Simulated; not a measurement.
# SiSn4: a trial structure relaxed, part 4 of 4

Where does this trial cell of SiSn4 go when cell and atoms are let free, and does the end survive a random kick?

DFT PBE, scalar-relativistic, plane waves, PAW.

## (5) Kicked and relaxed without symmetry

Atoms are moved at random (σ = 0.15 Å a coordinate) and the cell is strained at random (σ = 1.5 % a component).

The input, input.yaml:

```yaml
crystal:
  lattice:
    - [-4.1670360733, 4.2112540207, 1.8806574007]
    - [-4.2232299193, -4.2713843168, 1.8893374218]
    - [-0.0250283929, -0.0078729003, 7.4848010939]
  atoms:
    - { symbol: Si, position: [0.0192479311, 1.0277679808, 0.2552372026] }
    - { symbol: Si, position: [0.9915383505, 0.0237425342, 0.7535454263] }
    - { symbol: Sn, position: [0.290229718, 0.2921858775, 0.348353863] }
    - { symbol: Sn, position: [0.2466683598, 0.2605563515, 0.8761950358] }
    - { symbol: Sn, position: [0.7745115355, 0.7218477346, 0.1563366869] }
    - { symbol: Sn, position: [0.703151314, 0.7226658371, 0.6191981952] }
    - { symbol: Sn, position: [0.7147827301, 0.2355940187, 0.0328585752] }
    - { symbol: Sn, position: [0.7175381757, 0.2450918069, 0.4927566604] }
    - { symbol: Sn, position: [0.2399247037, 0.7166796682, 0.4834509425] }
    - { symbol: Sn, position: [0.3024071816, 0.7538681906, 0.982067412] }
basis:
  ecutwfc: 420
kpoints:
  mp_grid: { grid: [4, 4, 4] }
hamiltonian:
  xc: pbe
scf:
  occupations: { method: gaussian, width: 0.2 }
  lower_state_search: "off"
output:
  forces: true
  stress: true
  eigenvalues: true
relax:
  adjacent_minimum: "off"
  f_tol: 0.025
  max_steps: 60
  cell: { stress_tol: 0.25 }
```

Started as:

```console
dft run input.yaml --threads 1 --pin off --max-ram 2560MiB --backend cpu --events-out ev --progress --plain --runs-dir out
```

The program printed:

```text
Warning: RAYON_NUM_THREADS=1 ignored (pool sized by the plan → 1); use --threads N
Engine: dft, x86_64-unknown-linux-gnu
Pseudopotentials: kind: paw
Pseudopotential: Si, paw, valence charge 4, recommended cutoff 420 eV (normal), Si.paw
Pseudopotential: Sn, paw, valence charge 14, recommended cutoff 420 eV (normal), Sn.paw
Functional definition: PBE
  parameter kappa = 0.804
  parameter beta = 0.06672455060314922
  exchange = pbe_x(kappa = kappa, mu = beta*pi^2/3)
  correlation = pbe_c(beta = beta)
Crystal: 10 atoms, lattice volume = 265.940 Å³
Basis set: ecut = 420 eV, 5215 PW (Γ), exchange–correlation on 90×90×108 points (8 copies of the dense FFT grid, shifted against one another)
Bands: 72, of which v1, the nominal top of the filled ones, is band 60 counted from 1 (59 counted from 0)
Symmetry: 1 space group operations
Space group: P1 (ITA 1), of the structure as read, at distance tolerance 6.4e-5 Å
k-points: 36 of 64 (time reversal used)
Non-local potential: Si, projectors of the file, l = 0: 2, l = 1: 2, l = 2: 2
Non-local potential: Sn, projectors of the file, l = 0: 2, l = 1: 2, l = 2: 2, l = 3: 2
PAW form: soft (Blöchl's): semilocal exchange-correlation on the pseudo side does not see the compensation charge
PAW one-centre angular grid: Si, 110 points (default); XC on 64 Gauss nodes
PAW one-centre angular grid: Sn, 590 points (default); XC on 64 Gauss nodes
Initial density: superposition of atomic densities (neutral atoms: chi_scale 0, normalization atom), corrected by the library's trained network
Initial wavefunctions: pseudopotential atomic-orbital guess
Functional: x = pbe(κ = 0.804, μ = 0.2195149727645171), c = pbe(β = 0.06672455060314922)
SCF iter   1: F=—  HF=-49463.138803 eV  |F-HF|=—  |Δ(HF+E_count)|=         —  Δρ=1.99e-3  dr2=2.69e-2  ethr=1.77e-3  ⟨swp⟩=7.0  Hψ=10207  notcnv=0
preconditioner: auto → Kerker (q_TF=auto, 2.389 Å⁻¹)  [metal: Δε(μ)=0.027 eV  Ē_g=18.013 eV  σ=0.200 eV  W_gap=0.07  n_scr=70 (ndim 8)  ℏωp=24.9 eV  f_vac=0.000  D(μ)=3.74/eV (n_scr^D=18)]
SCF iter   2: F=—  HF=-49463.131244 eV  |F-HF|=—  |Δ(HF+E_count)|=   7.56e-3  Δρ=1.16e-3  dr2=1.13e-2  ethr=2.24e-5  ⟨swp⟩=2.0  Hψ=4971  notcnv=0
SCF iter   3: F=—  HF=-49463.130177 eV  |F-HF|=—  |Δ(HF+E_count)|=   1.07e-3  Δρ=6.31e-4  dr2=1.38e-3  ethr=9.42e-6  ⟨swp⟩=3.0  Hψ=4873  notcnv=0
SCF iter   4: F=—  HF=-49463.129694 eV  |F-HF|=—  |Δ(HF+E_count)|=   4.83e-4  Δρ=3.08e-4  dr2=2.84e-4  ethr=1.15e-6  ⟨swp⟩=3.0  Hψ=4938  notcnv=0
SCF iter   5: F=—  HF=-49463.129565 eV  |F-HF|=—  |Δ(HF+E_count)|=   1.29e-4  Δρ=7.07e-5  dr2=1.93e-5  ethr=2.37e-7  ⟨swp⟩=2.0  Hψ=4633  notcnv=0
SCF iter   6: F=—  HF=-49463.129565 eV  |F-HF|=—  |Δ(HF+E_count)|=   5.70e-7  Δρ=2.74e-5  dr2=2.03e-6  ethr=1.61e-8  ⟨swp⟩=3.0  Hψ=5297  notcnv=0
SCF iter   7: F=-49463.129565 eV  HF=-49463.129565 eV  |F-HF|=2.47e-8  |Δ(HF+E_count)|=   3.22e-7  Δρ=4.40e-6  dr2=9.74e-8  ethr=8.33e-11  ⟨swp⟩=9.8  Hψ=13176  notcnv=0
SCF 1 converged in 7 iterations: F = -49463.129565 eV  dr2 = 9.74e-8
relax step   1: F+E_penalty+E_count = -49463.12956513 eV  Δ(F+E_penalty+E_count) = +0.000e0 eV  max|allowed force component| = 6.464e-1 eV/Å  Δτ_max = 0.0000 Å  P = +0.475 GPa  Ω = 265.940 Å³  (7 SCF iters, dr2 threshold 1.00e-7 eV, accepted)
Crystal: 10 atoms, lattice volume = 264.512 Å³
Basis set: ecut = 420 eV, 5185 PW (Γ), exchange–correlation on 90×90×108 points (8 copies of the dense FFT grid, shifted against one another)
Initial density: handed on by an earlier stage of this run
Initial wavefunctions: those handed on with the density
iter 1 solved again at ethr=6.49e-5 eV; its pass at ethr=3.10e-3 eV (dr2=7.79e-2 eV) is discarded
SCF iter   1: F=—  HF=-49463.529268 eV  |F-HF|=—  |Δ(HF+E_count)|=         —  Δρ=5.08e-3  dr2=7.76e-2  ethr=6.49e-5  ⟨swp⟩=1.0  Hψ=13764  notcnv=0
preconditioner: auto → Kerker (q_TF=auto, 2.392 Å⁻¹)  [metal: Δε(μ)=0.031 eV  Ē_g=18.027 eV  σ=0.200 eV  W_gap=0.09  n_scr=70 (ndim 8)  ℏωp=25.0 eV  f_vac=0.000  D(μ)=3.13/eV (n_scr^D=12)]
SCF iter   2: F=—  HF=-49463.521345 eV  |F-HF|=—  |Δ(HF+E_count)|=   7.92e-3  Δρ=3.01e-3  dr2=2.91e-2  ethr=6.47e-5  ⟨swp⟩=1.0  Hψ=2592  notcnv=0
SCF iter   3: F=—  HF=-49463.517873 eV  |F-HF|=—  |Δ(HF+E_count)|=   3.47e-3  Δρ=4.06e-4  dr2=8.69e-4  ethr=2.43e-5  ⟨swp⟩=2.0  Hψ=2961  notcnv=0
SCF iter   4: F=—  HF=-49463.517813 eV  |F-HF|=—  |Δ(HF+E_count)|=   6.01e-5  Δρ=1.44e-4  dr2=1.04e-4  ethr=7.24e-7  ⟨swp⟩=2.5  Hψ=4237  notcnv=0
SCF iter   5: F=—  HF=-49463.517803 eV  |F-HF|=—  |Δ(HF+E_count)|=   9.79e-6  Δρ=4.28e-5  dr2=1.51e-5  ethr=8.68e-8  ⟨swp⟩=3.0  Hψ=5044  notcnv=0
SCF iter   6: F=—  HF=-49463.517801 eV  |F-HF|=—  |Δ(HF+E_count)|=   1.85e-6  Δρ=1.40e-5  dr2=1.14e-6  ethr=1.26e-8  ⟨swp⟩=3.0  Hψ=5084  notcnv=0
SCF iter   7: F=-49463.517801 eV  HF=-49463.517801 eV  |F-HF|=6.68e-8  |Δ(HF+E_count)|=   7.82e-8  Δρ=5.87e-6  dr2=1.88e-7  ethr=8.33e-10  ⟨swp⟩=8.2  Hψ=10496  notcnv=0
SCF 2 converged in 7 iterations: F = -49463.517801 eV  dr2 = 1.88e-7
relax step   2: F+E_penalty+E_count = -49463.51780073 eV  Δ(F+E_penalty+E_count) = -3.882e-1 eV  max|allowed force component| = 2.580e-1 eV/Å  Δτ_max = 0.1946 Å  P = -0.153 GPa  Ω = 264.512 Å³  energy of the carried Pulay correction = +2.859e-4 eV  (7 SCF iters, dr2 threshold 1.00e-6 eV, accepted)
Crystal: 10 atoms, lattice volume = 262.776 Å³
Basis set: ecut = 420 eV, 5141 PW (Γ), exchange–correlation on 90×90×108 points (8 copies of the dense FFT grid, shifted against one another)
iter 1 solved again at ethr=5.62e-5 eV; its pass at ethr=3.10e-3 eV (dr2=6.75e-2 eV) is discarded
SCF iter   1: F=—  HF=-49463.628854 eV  |F-HF|=—  |Δ(HF+E_count)|=         —  Δρ=4.19e-3  dr2=6.85e-2  ethr=5.62e-5  ⟨swp⟩=1.6  Hψ=13736  notcnv=0
preconditioner: auto → Kerker (q_TF=auto, 2.394 Å⁻¹)  [metal: Δε(μ)=0.038 eV  Ē_g=18.053 eV  σ=0.200 eV  W_gap=0.11  n_scr=70 (ndim 8)  ℏωp=25.1 eV  f_vac=0.000  D(μ)=3.10/eV (n_scr^D=12)]
SCF iter   2: F=—  HF=-49463.621988 eV  |F-HF|=—  |Δ(HF+E_count)|=   6.87e-3  Δρ=2.61e-3  dr2=2.94e-2  ethr=5.62e-5  ⟨swp⟩=1.0  Hψ=2592  notcnv=0
SCF iter   3: F=—  HF=-49463.617196 eV  |F-HF|=—  |Δ(HF+E_count)|=   4.79e-3  Δρ=2.83e-4  dr2=2.59e-4  ethr=2.45e-5  ⟨swp⟩=2.0  Hψ=3063  notcnv=0
SCF iter   4: F=—  HF=-49463.617221 eV  |F-HF|=—  |Δ(HF+E_count)|=   2.45e-5  Δρ=1.19e-4  dr2=4.85e-5  ethr=2.16e-7  ⟨swp⟩=2.7  Hψ=5048  notcnv=0
SCF iter   5: F=—  HF=-49463.617223 eV  |F-HF|=—  |Δ(HF+E_count)|=   2.07e-6  Δρ=3.13e-5  dr2=5.85e-6  ethr=4.04e-8  ⟨swp⟩=3.0  Hψ=4965  notcnv=0
SCF iter   6: F=-49463.617223 eV  HF=-49463.617223 eV  |F-HF|=8.45e-8  |Δ(HF+E_count)|=   2.88e-8  Δρ=1.14e-5  dr2=5.86e-7  ethr=8.33e-10  ⟨swp⟩=9.0  Hψ=11420  notcnv=0
SCF 3 converged in 6 iterations: F = -49463.617223 eV  dr2 = 5.86e-7
relax step   3: F+E_penalty+E_count = -49463.61722263 eV  Δ(F+E_penalty+E_count) = -9.942e-2 eV  max|allowed force component| = 3.537e-2 eV/Å  Δτ_max = 0.1884 Å  P = +0.016 GPa  Ω = 262.776 Å³  energy of the carried Pulay correction = +6.352e-4 eV  (6 SCF iters, dr2 threshold 1.00e-6 eV, accepted)
Crystal: 10 atoms, lattice volume = 263.097 Å³
Basis set: ecut = 420 eV, 5155 PW (Γ), exchange–correlation on 90×90×108 points (8 copies of the dense FFT grid, shifted against one another)
iter 1 solved again at ethr=1.45e-6 eV; its pass at ethr=3.10e-3 eV (dr2=1.74e-3 eV) is discarded
SCF iter   1: F=—  HF=-49463.618117 eV  |F-HF|=—  |Δ(HF+E_count)|=         —  Δρ=8.93e-4  dr2=1.68e-3  ethr=1.45e-6  ⟨swp⟩=2.1  Hψ=14283  notcnv=0
preconditioner: auto → Kerker (q_TF=auto, 2.394 Å⁻¹)  [metal: Δε(μ)=0.023 eV  Ē_g=18.059 eV  σ=0.200 eV  W_gap=0.06  n_scr=70 (ndim 8)  ℏωp=25.1 eV  f_vac=0.000  D(μ)=2.97/eV (n_scr^D=12)]
SCF iter   2: F=—  HF=-49463.617979 eV  |F-HF|=—  |Δ(HF+E_count)|=   1.37e-4  Δρ=5.50e-4  dr2=7.44e-4  ethr=1.40e-6  ⟨swp⟩=1.0  Hψ=2592  notcnv=0
SCF iter   3: F=—  HF=-49463.617900 eV  |F-HF|=—  |Δ(HF+E_count)|=   7.87e-5  Δρ=6.09e-5  dr2=1.31e-5  ethr=6.20e-7  ⟨swp⟩=2.0  Hψ=2758  notcnv=0
SCF iter   4: F=—  HF=-49463.617902 eV  |F-HF|=—  |Δ(HF+E_count)|=   1.47e-6  Δρ=2.67e-5  dr2=2.18e-6  ethr=1.09e-8  ⟨swp⟩=3.0  Hψ=5428  notcnv=0
SCF iter   5: F=—  HF=-49463.617902 eV  |F-HF|=—  |Δ(HF+E_count)|=   2.24e-7  Δρ=6.82e-6  dr2=2.39e-7  ethr=1.81e-9  ⟨swp⟩=2.2  Hψ=3626  notcnv=0
SCF iter   6: F=-49463.617902 eV  HF=-49463.617902 eV  |F-HF|=3.08e-9  |Δ(HF+E_count)|=   7.67e-9  Δρ=2.14e-6  dr2=1.88e-8  ethr=1.35e-10  ⟨swp⟩=8.0  Hψ=9876  notcnv=0
SCF 4 converged in 6 iterations: F = -49463.617902 eV  dr2 = 1.88e-8
relax step   4: F+E_penalty+E_count = -49463.61790208 eV  Δ(F+E_penalty+E_count) = -6.795e-4 eV  max|allowed force component| = 2.163e-2 eV/Å  Δτ_max = 0.0483 Å  P = +0.016 GPa  Ω = 263.097 Å³  energy of the carried Pulay correction = +5.705e-4 eV  (6 SCF iters, dr2 threshold 1.62e-7 eV, accepted)
Initial wavefunctions: pseudopotential atomic-orbital guess (no wavefunctions were taken with the density)
iter 1 solved again at ethr=7.67e-7 eV; its pass at ethr=3.10e-3 eV (dr2=9.21e-4 eV) is discarded
SCF iter   1: F=—  HF=-49463.617379 eV  |F-HF|=—  |Δ(HF+E_count)|=         —  Δρ=1.80e-5  dr2=1.51e-7  ethr=7.67e-7  ⟨swp⟩=3.0  Hψ=15940  notcnv=0
eigensolver tolerance schedule: the retry pair's looser diagonalisation over-reported the residual by 6113.68 of it (diagonalisation noise at an unbounded share of the residual, at the tolerance the schedule requests for it); recorded, not acted on — ethr = c·dr2/N_el stays at c = 1.0e-1
preconditioner: auto → Kerker (q_TF=auto, 2.394 Å⁻¹)  [metal: Δε(μ)=0.022 eV  Ē_g=18.058 eV  σ=0.200 eV  W_gap=0.06  n_scr=70 (ndim 8)  ℏωp=25.1 eV  f_vac=0.000  D(μ)=2.96/eV (n_scr^D=12)]
SCF iter   2: F=—  HF=-49463.617381 eV  |F-HF|=—  |Δ(HF+E_count)|=   1.52e-6  Δρ=1.01e-5  dr2=5.13e-8  ethr=1.25e-10  ⟨swp⟩=4.4  Hψ=6703  notcnv=0
SCF iter   3: F=—  HF=-49463.617381 eV  |F-HF|=—  |Δ(HF+E_count)|=   1.36e-7  Δρ=2.19e-6  dr2=9.74e-9  ethr=4.27e-11  ⟨swp⟩=2.0  Hψ=4761  notcnv=0
SCF iter   4: F=-49463.617381 eV  HF=-49463.617381 eV  |F-HF|=7.93e-10  |Δ(HF+E_count)|=   3.62e-9  Δρ=9.04e-7  dr2=2.49e-9  ethr=2.08e-12  ⟨swp⟩=8.0  Hψ=9682  notcnv=0
SCF 5 converged in 4 iterations: F = -49463.617381 eV  dr2 = 2.49e-9
relax step   5: F+E_penalty+E_count = -49463.61738076 eV  Δ(F+E_penalty+E_count) = +5.213e-4 eV  max|allowed force component| = 2.160e-2 eV/Å  Δτ_max = 0.0000 Å  P = +0.015 GPa  Ω = 263.097 Å³  stress off target by 2.10e-1 GPa  SCF on the basis re-selected at this cell (its energy is not comparable with the rows above)  (4 SCF iters)
basis re-selected at this cell: Δ(F+E_penalty+E_count) = +5.213e-4 eV, ΔP = -0.001 GPa vs the last step (what re-selecting the basis moved, of the pressure what is left beyond the Pulay correction that the steps carried, after the strain that the cell walked since its last selection, with what the two solves' SCF thresholds leave and, on support functions, any second-order correction that the steps lacked; it is no measure of the basis error at this ecutwfc). This SCF's stress stands 2.10e-1 GPa from its target on what of the cell is left free (relax.cell.stress_tol is 2.50e-1 GPa) and its largest allowed force component is 2.16e-2 eV/Å (relax.f_tol is 2.50e-2 eV/Å): within both
SCF converged after 4 iterations
Free energy (F): -49463.617381 eV
Harris-Foulkes:  -49463.617381 eV  (|F-HF|=7.93e-10)
Internal energy: -49463.558228 eV  (E = F + TS)
E sigma→0 (E₀):  -49463.587804 eV
Entropy (-TS):   -0.059153 eV (-5.915 meV/atom)
Fermi energy:    9.855817 eV
--- Per-component energies (eV) ---
  E_band       = -721.088155
  E_kinetic    = 1565.301030
  E_local      = -7408.289272  (includes V_loc(G=0)·N_el)
  E_nonlocal   = -209.236378
  E_hartree    = 4512.587471
  E_xc         = -3171.092556
  E_vxc        = -861.175885  (∫ρ·V_xc dr)
  E_paw        = -34106.843786  (= ΣΔE_a)
  E_vpaw       = -2832.865504  (= ΣTr[D̂ρ^β])
  E_aug_tail   = 0.000010  (compensation charges beyond the density's cutoff)
  E_ewald      = -10645.984747
  E_smearing   = -0.059153  (= −TS)
  E_closure    = -0.000000  (closes the sum)
  Σ components = -49463.617381   (vs F -49463.617381, Δ=0.00e0)
--- Forces (eV/Å), atoms counted from 1 ---
  atom   1  Si    -0.00079947    -0.00027155     0.00055135
  atom   2  Si     0.00128685    -0.00001009    -0.00062583
  atom   3  Sn     0.00319535     0.00609140     0.01536142
  atom   4  Sn    -0.00148387     0.00301547     0.02152307
  atom   5  Sn     0.00184885    -0.00582706    -0.02159951
  atom   6  Sn    -0.00412890    -0.00305602    -0.01519166
  atom   7  Sn     0.00133604    -0.00282710     0.00682704
  atom   8  Sn    -0.00052612    -0.00043012     0.00965166
  atom   9  Sn    -0.00079628     0.00166714    -0.00839135
  atom  10  Sn     0.00007033     0.00164943    -0.00810604
  max |Σ_I F_I| component: 2.78e-6 eV/Å
--- Stress (GPa, compression-positive) ---
       -0.016669      -0.050991       0.196271
       -0.050991       0.030474       0.043106
        0.196271       0.043106       0.029775
  P = ⅓ Tr σ = 0.0145 GPa (0.145 kbar)
--- Band table (eV; the first three rows and the last of 36) ---
  k-point 0: bands = ["-11.7620", "-11.7319", "-11.7104", "-11.7070", "-11.6962", "-11.6839", "-11.6748", "-11.6742", "-11.6737", "-11.6711", "-11.6556", "-11.6510", "-11.6455", "-11.6453", "-11.6439", "-11.6373", "-11.6340", "-11.6326", "-11.6311", "-11.6143", "-11.6113", "-11.6086", "-11.6054", "-11.5995", "-11.5987", "-11.5963", "-11.5914", "-11.5908", "-11.5905", "-11.5870", "-11.5807", "-11.5793", "-11.5725", "-11.5609", "-11.5520", "-11.5435", "-11.5384", "-11.5313", "-11.5064", "-11.4707", "-1.5078", "1.3174", "1.9862", "2.3976", "2.4099", "2.8291", "3.1246", "3.4333", "4.0793", "5.6928", "6.0125", "6.2398", "6.3777", "7.2567", "7.5140", "7.5326", "8.2704", "9.0331", "9.3600", "9.5709", "9.5766", "10.3219", "11.5429", "11.7948", "11.8438", "12.0919", "12.1268", "12.2363", "12.2596", "12.7688", "12.7761", "12.9379"]
  k-point 1: bands = ["-11.7583", "-11.7376", "-11.7041", "-11.7021", "-11.6931", "-11.6807", "-11.6791", "-11.6743", "-11.6702", "-11.6676", "-11.6539", "-11.6520", "-11.6489", "-11.6483", "-11.6423", "-11.6411", "-11.6389", "-11.6380", "-11.6261", "-11.6130", "-11.6054", "-11.6040", "-11.6033", "-11.6016", "-11.5973", "-11.5956", "-11.5924", "-11.5911", "-11.5837", "-11.5820", "-11.5809", "-11.5797", "-11.5743", "-11.5646", "-11.5591", "-11.5462", "-11.5451", "-11.5438", "-11.4967", "-11.4741", "-1.3078", "0.2649", "2.2142", "2.4772", "2.6552", "3.1467", "3.3127", "3.3915", "4.6884", "5.7840", "6.1556", "6.3142", "6.6677", "6.9113", "7.5900", "7.7500", "7.8336", "8.0319", "8.3615", "9.4133", "10.1450", "10.2598", "10.5385", "10.7585", "10.9452", "10.9544", "12.7653", "13.1584", "13.5832", "13.8826", "14.0003", "14.4369"]
  k-point 2: bands = ["-11.7490", "-11.7485", "-11.6915", "-11.6913", "-11.6902", "-11.6896", "-11.6811", "-11.6806", "-11.6601", "-11.6596", "-11.6558", "-11.6550", "-11.6501", "-11.6493", "-11.6478", "-11.6474", "-11.6437", "-11.6431", "-11.6102", "-11.6093", "-11.6054", "-11.6047", "-11.5998", "-11.5987", "-11.5941", "-11.5938", "-11.5909", "-11.5899", "-11.5877", "-11.5875", "-11.5786", "-11.5777", "-11.5666", "-11.5658", "-11.5625", "-11.5624", "-11.5527", "-11.5526", "-11.4836", "-11.4835", "-0.7120", "-0.7096", "2.2615", "2.2663", "2.7260", "2.7286", "4.2042", "4.2105", "5.3562", "5.3585", "5.9649", "5.9671", "6.9456", "6.9519", "7.8075", "7.8123", "8.2774", "8.2810", "8.4079", "8.4124", "8.6281", "8.6339", "9.7507", "9.7540", "12.2405", "12.2490", "13.5170", "13.5176", "14.4974", "14.4986", "14.8482", "14.8498"]
  k-point 35: bands = ["-11.7347", "-11.7345", "-11.7088", "-11.7084", "-11.7041", "-11.7038", "-11.7019", "-11.7018", "-11.6729", "-11.6726", "-11.6600", "-11.6597", "-11.6554", "-11.6547", "-11.6461", "-11.6459", "-11.6420", "-11.6416", "-11.6157", "-11.6151", "-11.6098", "-11.6090", "-11.5962", "-11.5956", "-11.5922", "-11.5919", "-11.5810", "-11.5807", "-11.5761", "-11.5760", "-11.5674", "-11.5674", "-11.5565", "-11.5561", "-11.5361", "-11.5357", "-11.5330", "-11.5329", "-11.5053", "-11.5049", "-0.0261", "-0.0204", "1.5236", "1.5301", "2.1012", "2.1045", "3.0075", "3.0085", "4.4702", "4.4721", "7.9945", "7.9954", "8.2806", "8.2850", "8.6470", "8.6510", "9.0333", "9.0410", "9.9983", "10.0069", "10.1653", "10.1669", "10.3234", "10.3359", "11.6089", "11.6117", "11.6709", "11.6768", "12.6311", "12.6409", "13.2146", "13.2193"]
--- Relaxed structure (4 steps of the walk, 4 accepted, 1 SCFs on fresh bases) ---
  F+E_penalty+E_count = -49463.61738076 eV   max|allowed force component| = 2.160e-2 eV/Å   (the final SCF, on the basis selected at the relaxed cell)
  cell:  # Å, volume = 263.0972 Å³
    - [-4.205910434554785, 4.181145734621897, 1.9135015092783674]
    - [-4.21040416945326, -4.188396115812637, 1.9205998926281818]
    - [-0.0737869184522752, -0.0058775065246834245, 7.503656190637779]
  atoms:
    - { symbol: Si, position: [0.00027995954890723974, 1.0001161136539332, 0.24990651834553096] }
    - { symbol: Si, position: [0.9997540973331752, -0.00011081680751252529, 0.7500849284147353] }
    - { symbol: Sn, position: [0.2581360602969752, 0.27557232275139837, 0.3604577490705329] }
    - { symbol: Sn, position: [0.25812503604707604, 0.27478955504762875, 0.8597974807298338] }
    - { symbol: Sn, position: [0.7421669068110853, 0.7250641711925461, 0.14019083556519552] }
    - { symbol: Sn, position: [0.7415439872728405, 0.7245746785119617, 0.6395492119666258] }
    - { symbol: Sn, position: [0.7242535962100453, 0.2585778407803634, 0.004067868348457904] }
    - { symbol: Sn, position: [0.7242322971752643, 0.2581196607452548, 0.5038096249947912] }
    - { symbol: Sn, position: [0.2755098459400033, 0.7418541715625157, 0.4961563320465343] }
    - { symbol: Sn, position: [0.27599821336462793, 0.7414423026619102, 0.995979450417763] }
```

It took 3.9 min on 1 thread of Intel Xeon Platinum 8488C (Sapphire Rapids), shared host; peak memory 0.84 GiB.

The steps of the relaxation:

| step | E - E(step 1) (eV/cell) | largest force component (eV/Å) | pressure (GPa) | volume (Å³) |
| --- | --- | --- | --- | --- |
| 1 | 0.0000 | 0.6464 | 0.48 | 265.94 |
| 2 | -0.3882 | 0.2580 | -0.15 | 264.51 |
| 3 | -0.4877 | 0.0354 | 0.02 | 262.78 |
| 4 | -0.4883 | 0.0216 | 0.02 | 263.10 |
| 5 | -0.4878 | 0.0216 | 0.01 | 263.10 |

Step 1 is the start. Step 5 repeats the geometry before it on a plane-wave basis chosen anew for that cell, so its energy need not be comparable with the rows above.

|  | before | after | change |
| --- | --- | --- | --- |
| a (Å) | 6.216 | 6.232 | +0.3 % |
| b (Å) | 6.297 | 6.242 | -0.9 % |
| c (Å) | 7.485 | 7.504 | +0.3 % |
| α (°) | 72.36 | 71.65 | -1.0 % |
| β (°) | 72.30 | 71.75 | -0.8 % |
| γ (°) | 85.36 | 84.29 | -1.3 % |
| volume (Å³/atom) | 26.59 | 26.31 | -1.1 % |
| shortest distance (Å) | 2.752 | 2.912 | +5.8 % |
| space group (0.01 Å) | P1 | P-1 | changed |

Against the unmoved cell on the same mesh the energy changed by -1.2 meV/atom and the volume by +0.3 %. At a tolerance of 0.1 Å, which suits this loose relaxation, its space group is P-1.

## (6) What came out

What follows sums up all 4 parts. Changes of volume or cell count from the first structure of part 1.

| quantity | value |
| --- | --- |
| symmetry at the end (tolerance 0.05 Å) | space group I4/mmm (No. 139) |
| conventional cell | a = 8.333 Å, b = 8.333 Å, c = 3.779 Å, α = 90.00°, β = 90.00°, γ = 90.00° |
| volume | 26.24 Å³/atom |
| energy over the elements, grey Sn | +0.18 eV/atom |
| gap on the mesh | none (metal) |

What this shows: The symmetry goes from space group I4/m (No. 87) to space group I4/mmm (No. 139) (read at 0.05 Å; 0.001 Å gives I4/m (No. 87)), and the volume per atom grows by 2.9 % from the first guess. The formation energy is positive, so the separate elements lie lower. The kick test gives no clear verdict at this accuracy.
